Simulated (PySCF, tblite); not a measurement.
# C₅H₁₂GeOSi: geometry, infrared bands and NMR shifts

What infrared bands and NMR shifts should C₅H₁₂GeOSi (`[SiH3]C[C@H]1C=C[O][GeH2][CH2]1`) show?

The runs use tblite 0.8.0 and PySCF 2.14.0, with density-fitted response routines of our own; the level of theory stands in each step. All values are computed, except where a source is named. Atoms count from 0, in the outputs and in this text.

**1. Starting geometry**

20 atoms, charge 0, multiplicity 1; geometry from: force field or distance geometry start.

Bonds of the start (Å): Si0–C1 1.87, C1–C2 1.48, C2–C3 1.47, C3–C4 1.33, C4–O5 1.40, O5–Ge6 1.83, Ge6–C7 1.97, C7–C2 1.52, Si0–H8 1.47, Si0–H9 1.45, Si0–H10 1.46, C1–H11 1.10, C1–H12 1.12, C2–H13 1.14, C3–H14 1.08, C4–H15 1.09, Ge6–H16 1.54, Ge6–H17 1.53, C7–H18 1.09, C7–H19 1.10.

**2. Relaxing the molecule with GFN2-xTB**

The job: settings as JSON, then the geometry in Å.

```
{"job": {"kind": "relax", "xc": "GFN2-xTB", "basis": "xTB"}, "charge": 0, "multiplicity": 1}
Si     2.549000     0.327500     0.377400
C      1.409800    -0.483200    -0.859300
C     -0.019800    -0.433000    -0.490300
C     -0.323900    -1.078900     0.790400
C     -1.523300    -1.190600     1.346900
O     -2.640300    -0.658600     0.690300
Ge    -2.472800     0.886600    -0.268100
C     -0.528800     0.998600    -0.593100
H      1.867100     0.661700     1.636600
H      3.063700     1.565700    -0.164700
H      3.665500    -0.576200     0.633000
H      1.617700    -0.060000    -1.857000
H      1.706500    -1.558600    -0.900400
H     -0.573800    -0.972200    -1.322600
H      0.507600    -1.504400     1.340000
H     -1.595600    -1.700000     2.312000
H     -3.247100     0.687100    -1.585000
H     -2.993000     2.112100     0.478500
H     -0.055400     1.706200     0.080000
H     -0.418400     1.280900    -1.647500
```

Started as:

```sh
OMP_NUM_THREADS=1 python probes_run.py task.json out
```

This one command runs all jobs of the session in turn.

The log of the run:

```text
step      E/eV     max force
  0    -667.21502    1.984
  1    -667.36325    1.048
  2    -667.42661    0.826
  3    -667.50350    0.672
  4    -667.54543    0.607
  5    -667.57113    0.404
  6    -667.59167    0.336
  7    -667.61240    0.440
  8    -667.63084    0.455
  9    -667.64463    0.325
 10    -667.65162    0.191
 11    -667.65529    0.143
 12    -667.65793    0.148
 13    -667.66091    0.163
 14    -667.66421    0.167
 15    -667.66695    0.140
 16    -667.66856    0.101
 17    -667.66955    0.071
 18    -667.67057    0.094
 19    -667.67179    0.105
 20    -667.67311    0.112
 21    -667.67435    0.106
 22    -667.67543    0.082
 23    -667.67638    0.085
 24    -667.67722    0.086
 25    -667.67794    0.064
 26    -667.67864    0.074
 27    -667.67937    0.085
 28    -667.68005    0.073
 29    -667.68061    0.054
 30    -667.68110    0.061
 31    -667.68162    0.067
 32    -667.68218    0.085
 33    -667.68274    0.070
 34    -667.68325    0.053
 35    -667.68379    0.051
 36    -667.68448    0.070
 37    -667.68529    0.088
 38    -667.68610    0.065
 39    -667.68681    0.057
 40    -667.68751    0.053
 41    -667.68822    0.074
 42    -667.68889    0.065
 43    -667.68947    0.042
 44    -667.69005    0.049
 45    -667.69072    0.071
 46    -667.69142    0.080
 47    -667.69202    0.050
 48    -667.69248    0.041
 49    -667.69291    0.047
 50    -667.69340    0.067
 51    -667.69384    0.053
 52    -667.69414    0.038
 53    -667.69434    0.036
 54    -667.69455    0.047
 55    -667.69481    0.057
 56    -667.69508    0.049
 57    -667.69535    0.039
 58    -667.69559    0.036
 59    -667.69581    0.050
 60    -667.69603    0.047
 61    -667.69626    0.032
 62    -667.69647    0.030
 63    -667.69673    0.046
 64    -667.69712    0.067
 65    -667.69770    0.080
 66    -667.69841    0.075
 67    -667.69914    0.061
 68    -667.69979    0.049
 69    -667.70038    0.057
 70    -667.70102    0.063
 71    -667.70169    0.060
 72    -667.70223    0.053
 73    -667.70250    0.046
 74    -667.70273    0.057
 75    -667.70306    0.042
 76    -667.70344    0.032
 77    -667.70375    0.043
 78    -667.70407    0.041
 79    -667.70433    0.028
 80    -667.70458    0.032
 81    -667.70483    0.034
 82    -667.70510    0.043
 83    -667.70537    0.045
 84    -667.70559    0.031
 85    -667.70574    0.028
 86    -667.70585    0.024
 87    -667.70596    0.024
 88    -667.70611    0.029
 89    -667.70627    0.028
 90    -667.70641    0.022
 91    -667.70649    0.017
 92    -667.70655    0.015
 93    -667.70659    0.016
 94    -667.70666    0.014
 95    -667.70669    0.014
 96    -667.70672    0.012
 97    -667.70674    0.009
```

Relaxation path: (not every step is listed)

```
step  energy from step 0 (eV)  largest force (eV/Å)
   0                   0.0000                1.9844
   1                  -0.1482                1.0476
   2                  -0.2116                0.8265
   3                  -0.2885                0.6716
   4                  -0.3304                0.6070
   5                  -0.3561                0.4043
   6                  -0.3767                0.3359
   7                  -0.3974                0.4397
   8                  -0.4158                0.4555
  16                  -0.4535                0.1014
  24                  -0.4622                0.0861
  32                  -0.4672                0.0854
  40                  -0.4725                0.0535
  48                  -0.4775                0.0410
  56                  -0.4801                0.0487
  64                  -0.4821                0.0666
  72                  -0.4872                0.0528
  80                  -0.4896                0.0318
  88                  -0.4911                0.0292
  92                  -0.4915                0.0152
  93                  -0.4916                0.0158
  94                  -0.4916                0.0142
  95                  -0.4917                0.0144
  96                  -0.4917                0.0119
  97                  -0.4917                0.0091
```

Distances of close pairs at the start and the end, largest changes first:

```
   bond  before (Å)  after (Å)  change (Å)
  C1–C2       1.477      1.530      +0.052
  C4–O5       1.401      1.357      -0.044
 O5–Ge6       1.826      1.783      -0.043
 Si0–C1       1.867      1.906      +0.039
  C2–C3       1.466      1.504      +0.038
 C2–H13       1.136      1.104      -0.032
Ge6–H16       1.541      1.511      -0.029
 C1–H12       1.116      1.093      -0.024
```

The final coordinates are the input of the step that follows.

**3. Infrared spectrum with GFN2-xTB**

The job: settings as JSON, then the geometry in Å.

```
{"job": {"kind": "ir", "xc": "GFN2-xTB", "basis": "xTB"}, "charge": 0, "multiplicity": 1}
Si     2.578326     0.368715     0.397356
C      1.481848    -0.576996    -0.841479
C     -0.021520    -0.490038    -0.572186
C     -0.378963    -1.144394     0.734041
C     -1.544972    -1.013795     1.349239
O     -2.607680    -0.273404     0.945987
Ge    -2.460690     0.962104    -0.330662
C     -0.505208     0.964778    -0.623394
H      2.076899     0.209939     1.762701
H      2.614713     1.794474     0.054952
H      3.937308    -0.168751     0.306080
H      1.680540    -0.207001    -1.850674
H      1.768420    -1.631296    -0.843306
H     -0.543952    -1.042609    -1.373054
H      0.359024    -1.798482     1.169780
H     -1.752164    -1.528202     2.281157
H     -3.321057     0.449706    -1.462594
H     -3.108368     2.176338     0.286973
H     -0.036546     1.539851     0.177530
H     -0.221106     1.419740    -1.571482
```

The log of the run:

```text
mode    cm-1     km/mol
  1      52.3      2.86
  2      75.8      0.14
  3     111.7      0.44
  4     113.6      0.06
  5     172.2      1.21
  6     257.8     12.61
  7     291.4      2.08
  8     321.5      8.11
  9     391.9     11.93
 10     416.7     41.66
 11     485.9     69.54
 12     513.3     33.09
 13     522.9     38.45
 14     577.3     48.54
 15     578.8     34.25
 16     617.9     24.80
 17     675.5     84.93
 18     715.8     17.51
 19     729.1     65.03
 20     750.7     19.93
 21     779.3     35.68
 22     793.6    205.30
 23     802.3    473.40
 24     804.8    256.88
 25     818.0    101.84
 26     823.1     70.03
 27     874.0      1.07
 28     923.9     28.70
 29    1021.0     31.84
 30    1064.0      9.41
 31    1085.9    119.02
 32    1125.5      7.82
 33    1170.4     21.86
 34    1194.5     32.66
 35    1237.1     28.30
 36    1261.0      8.98
 37    1303.8      5.87
 38    1317.3      1.59
 39    1347.1     31.64
 40    1445.4      0.44
 41    1484.2      0.96
 42    1709.4    133.19
 43    1896.9    280.62
 44    1953.0    533.07
 45    2236.6    327.25
 46    2260.5    382.50
 47    2268.9    223.13
 48    2807.8     66.99
 49    2953.1     49.34
 50    2955.0     37.62
 51    2971.5     38.26
 52    2980.7     33.81
 53    3019.3     52.11
 54    3096.6     36.06
```

Which atoms move in the most intense modes:

```
cm⁻¹  km/mol                                 atoms
 794   205.3            H9 40 %, H8 28 %, H10 12 %
 802   473.4            H9 31 %, H10 20 %, H8 13 %
 805   256.9  H10 22 %, H8 17 %, C1 16 %, H12 14 %
1897   280.6                    H16 64 %, H17 35 %
1953   533.1                    H17 64 %, H16 34 %
2237   327.2                               H9 95 %
2260   382.5                              H10 94 %
2269   223.1                               H8 94 %
```

**4. NMR shieldings: PBE0/pcSseg-1**

Settings changed since step 3:

```diff
@@ -1,2 +1,2 @@
-{"job": {"kind": "ir", "xc": "GFN2-xTB", "basis": "xTB"}, "charge": 0, "multiplicity": 1}
+{"job": {"kind": "nmr", "xc": "PBE0", "basis": "pcSseg-1"}, "charge": 0, "multiplicity": 1}
 Si     2.578326     0.368715     0.397356
```

Level: GIAO PBE0/pcSseg-1 NMR shielding, non-relativistic, gas phase.

The log of the run:

```text
coarse grid: 74576 points
cycle   1  E = -2638.3499685148  dE =  2.583e-01  |g| = 1.099e+00  |ddm| = 4.141e+00
cycle   2  E = -2638.1853114695  dE =  1.647e-01  |g| = 1.423e+00  |ddm| = 1.656e+00
cycle   3  E = -2638.4775010277  dE = -2.922e-01  |g| = 2.627e-01  |ddm| = 1.204e+00
cycle   4  E = -2638.4884451027  dE = -1.094e-02  |g| = 9.551e-02  |ddm| = 2.502e-01
cycle   5  E = -2638.4900536763  dE = -1.609e-03  |g| = 2.870e-02  |ddm| = 1.045e-01
cycle   6  E = -2638.4902588285  dE = -2.052e-04  |g| = 6.698e-03  |ddm| = 3.168e-02
cycle   7  E = -2638.4902672804  dE = -8.452e-06  |g| = 1.004e-03  |ddm| = 5.307e-03
final grid: 156680 points
cycle   8  E = -2638.4902275413  dE =  3.431e-09  |g| = 1.212e-03  |ddm| = 3.430e-03
cycle   9  E = -2638.4902272451  dE =  2.962e-07  |g| = 1.697e-03  |ddm| = 2.685e-03
cycle  10  E = -2638.4902278775  dE = -6.324e-07  |g| = 2.128e-04  |ddm| = 1.524e-03
cycle  11  E = -2638.4902278863  dE = -8.783e-09  |g| = 5.252e-05  |ddm| = 2.055e-04
cycle  12  E = -2638.4902278869  dE = -6.089e-10  |g| = 6.512e-06  |ddm| = 5.394e-05
converged SCF energy = -2638.4902278869

GIAO shielding tensors (ppm)
atom      isotropic    diamagn.    paramagn.     s11        s22        s33       span
  0 Si     432.249     879.545    -447.296    409.713    419.458    467.576     57.863
  1 C      166.440     250.799     -84.360    143.537    162.993    192.790     49.253
  2 C      157.251     246.387     -89.136    150.797    154.389    166.567     15.770
  3 C       75.385     259.309    -183.924    -21.090    107.193    140.050    161.140
  4 C       31.724     247.509    -215.785    -71.036     62.379    103.828    174.865
  5 O      236.909     402.767    -165.858    118.992    216.763    374.971    255.979
  6 Ge    1352.940    2755.233   -1402.294   1287.489   1290.384   1480.945    193.456
  7 C      166.164     252.684     -86.520    154.388    162.611    181.492     27.104
  8 H       27.638      29.541      -1.903     23.577     27.763     31.573      7.996
  9 H       27.829      29.352      -1.523     23.960     26.761     32.766      8.807
 10 H       28.082      28.678      -0.596     24.614     25.456     34.176      9.562
 11 H       30.652      31.321      -0.669     26.060     29.063     36.833     10.773
 12 H       30.426      31.266      -0.840     25.121     28.472     37.685     12.564
 13 H       28.576      32.798      -4.222     23.401     28.217     34.109     10.708
 14 H       27.395      34.277      -6.881     24.797     26.489     30.899      6.102
 15 H       24.930      29.433      -4.503     20.774     26.185     27.830      7.056
 16 H       26.413      28.586      -2.173     20.218     21.089     37.931     17.713
 17 H       26.415      28.127      -1.712     19.887     21.099     38.258     18.371
 18 H       30.515      32.822      -2.307     24.773     30.854     35.918     11.145
 19 H       30.685      32.234      -1.550     25.561     29.710     36.783     11.221
```

Run time: 1.9 min. Hardware: 1 thread of Arm Neoverse N1, shared host; peak memory 1 GiB.

Shifts follow as δ = σ(reference) − σ, with reference shieldings (ppm) from runs at the same level and on the same kind of geometry: 1H TMS 31.72, 13C TMS 186.9, 29Si TMS 349.2, 17O H2O 336.1, 73Ge GeMe4 1331. The references are single molecules in the gas phase, so shifts against H2O, NH3, PH3, H3PO4 or CFCl3 are not on the usual liquid scales and can be off by tens of ppm. Atoms listed in one row are averaged.

```
      atoms                                                   environment  σ (ppm)  δ (ppm)
         C4                                  alkene carbon bearing oxygen     31.7    155.2
         C3                 β carbon of an enol-ether or enamine type C=C     75.4    111.5
         C2                                                allylic sp3 CH    157.3     29.7
         C7                                          sp3 CH2 bonded to Ge    166.2     20.8
         C1                                          sp3 CH2 bonded to Si    166.4     20.5
        H15                   hydrogen on an alkene carbon bearing oxygen    24.93     6.79
        H16  hydrogen on a germanium bonded to C, O, in a 6-membered ring    26.41     5.30
        H17  hydrogen on a germanium bonded to C, O, in a 6-membered ring    26.41     5.30
        H14   hydrogen on a β carbon of an enol-ether or enamine type C=C    27.40     4.32
H8, H9, H10                             hydrogen on a silicon bonded to C    27.85     3.87
        H13                                 hydrogen on an allylic sp3 CH    28.58     3.14
        H12                           hydrogen on an sp3 CH2 bonded to Si    30.43     1.29
        H18                           hydrogen on an sp3 CH2 bonded to Ge    30.52     1.20
        H11                           hydrogen on an sp3 CH2 bonded to Si    30.65     1.06
        H19                           hydrogen on an sp3 CH2 bonded to Ge    30.68     1.03
        Si0                                      silicon bonded to C, 3 H    432.2    -83.1
         O5                  oxygen bonded to C, Ge, in a 6-membered ring    236.9     99.2
        Ge6           germanium bonded to C, O, 2 H, in a 6-membered ring     1353      -22
```

Charges from the same density, by scheme (e):

```
atoms  Mulliken    IAO  Hirshfeld  ESP fit
  Si0      0.46   0.58       0.30     0.49
   C1     -0.44  -0.53      -0.15    -0.46
   C2     -0.29  -0.09      -0.03     0.56
   C3     -0.23  -0.27      -0.10    -0.63
   C4      0.25   0.06       0.01     0.18
   O5     -0.67  -0.57      -0.23    -0.41
  Ge6      0.71   0.86       0.43     0.57
   C7     -0.45  -0.51      -0.15    -0.55
```

Mayer bond orders: Si0–C1 0.91, C1–C2 1.04, C2–C3 0.96, C3–C4 1.84, C4–O5 1.02, O5–Ge6 0.74, Ge6–C7 0.94, C7–C2 0.98.

Ring of atoms C2, C3, C4, O5, Ge6, C7: NICS(0) -1.3, NICS(1) -1.6, NICS(1)zz 3.1 ppm (means of both faces).

The fields below are evaluated on a grid from the run's orbitals.

Frontier orbitals at PBE0/pcSseg-1, with the share of their density that lies nearest to each atom:

```
orbital  energy (eV)                                     lies on
   HOMO        -6.35                   C3 35 %; O5 23 %; C4 20 %
   LUMO         0.40  Ge6 22 %; H16, H17 about 16 % each; O5 8 %
```

ELF in a plane through or near 6 of the atoms.

Ten even steps from '0' (0.00) to '9' (1.00):
```
0000000000000000000000000000
0000000000000000000000000000
0000000000000000010000000000
0000000000000001899500000000
0000000000013102999700000000
0000000000069802899100000000
0000000000049856334243100000
0001674111004669648787300000
0008999723300465346485100000
0039999611520220026641000000
0029999542630244321211000000
0004887313510432827713200000
0000011243101432742324200000
0000000131001687542222000000
0000000000001798200000000000
0000000000000253000000000000
0000000000000000000000000000
0000000000000000000000000000
0000000000000000000000000000
0000000000000000000000000000
```
The map spans 13.1 Å across and 10.7 Å up, centred on the molecule. Atoms in the plane (x, y in Å): C4 (1.5, 1.7), O5 (2.6, 1.0), Ge6 (2.5, -0.8), C7 (0.6, -1.1), H10 (-3.9, 0.2), H15 (1.7, 2.7).

log10 of the density (e/Å³) in the same plane.

Ten even steps from ' ' (-4.0) to '@' (2.6):
```
                                                        
                                                        
                            ....::::::..                
                      ..::::::----==----..              
                  ....::------====++==--::..            
          ........::::--========++**++==--::..          
      ....::::::::----==++++++++****++++==--::          
    ..::::------====--====++**************==--..        
    ::--==++++++==++======++++++++++**%%**++--::        
  ..::--==****++**++++======++====++++**++==--::..      
  ..::--==++++++##**++====++++++++++****++==--::..      
    ..::--====++++++++====++********%%@@**++==::::..    
    ....::----========--==++******++****++====::::..    
      ....::::----------==++++++++==========--::..      
          ....::::::::::--========----------::....      
              ..........::------::::::::::....          
                        ....::::............            
                                                        
                                                        
                                                        
```
The map spans 13.1 Å across and 10.7 Å up, centred on the molecule. Atoms in the plane (x, y in Å): C4 (1.5, 1.7), O5 (2.6, 1.0), Ge6 (2.5, -0.8), C7 (0.6, -1.1), H10 (-3.9, 0.2), H15 (1.7, 2.7).

On the surface of density 0.002 e/bohr³ the electrostatic potential runs from -1.28 V near O5 to 1.20 V near H17.

**5. Outcome**

| quantity | value |
| --- | --- |
| strongest single infrared mode (GFN2-xTB) | 1953 cm⁻¹, 533 km/mol |
| zero-point energy (GFN2-xTB) | 91.7 kcal/mol |
| 13C shifts against TMS (PBE0/pcSseg-1) | 155.2, 111.5, 29.7, 20.8, 20.5 ppm |
| 1H shifts against TMS (PBE0/pcSseg-1, means over atoms taken as alike) | 6.79, 5.30, 5.30, 4.32, 3.87, 3.14, 1.29, 1.20, 1.06, 1.03 ppm |
| 29Si shifts against TMS (PBE0/pcSseg-1) | -83.1 ppm |
| 17O shifts against H2O (PBE0/pcSseg-1) | 99.2 ppm |
| 73Ge shifts against GeMe4 (PBE0/pcSseg-1) | -22 ppm |
| surface potential, least and greatest | -1.28 V and 1.20 V |

What this shows: The optimisation took 97 steps and gained 0.492 eV; among the close pairs (by a distance rule), C1–C2 changed most, from 1.477 to 1.530 Å. No mode is imaginary among the 54: a minimum at this level. The strongest single mode, at 1953 cm⁻¹, moves mainly H17 and H16. GFN2-xTB is a fitted tight-binding method: band positions and strengths are rough. Its intensities can rank the bands wrongly. C4 (alkene carbon bearing oxygen) lies farthest downfield among carbon, at 155.2 ppm; an sp2 carbon further deshielded by the attached heteroatom. The most deshielded hydrogen is H15 (hydrogen on an alkene carbon bearing oxygen), at 6.79 ppm: olefinic region. At PBE0/pcSseg-1: Shielding is most anisotropic at O5 (span 256 ppm, paramagnetic term -166 ppm). Spin-orbit coupling is left out, which matters for shieldings and couplings at and beside the heavy atoms.
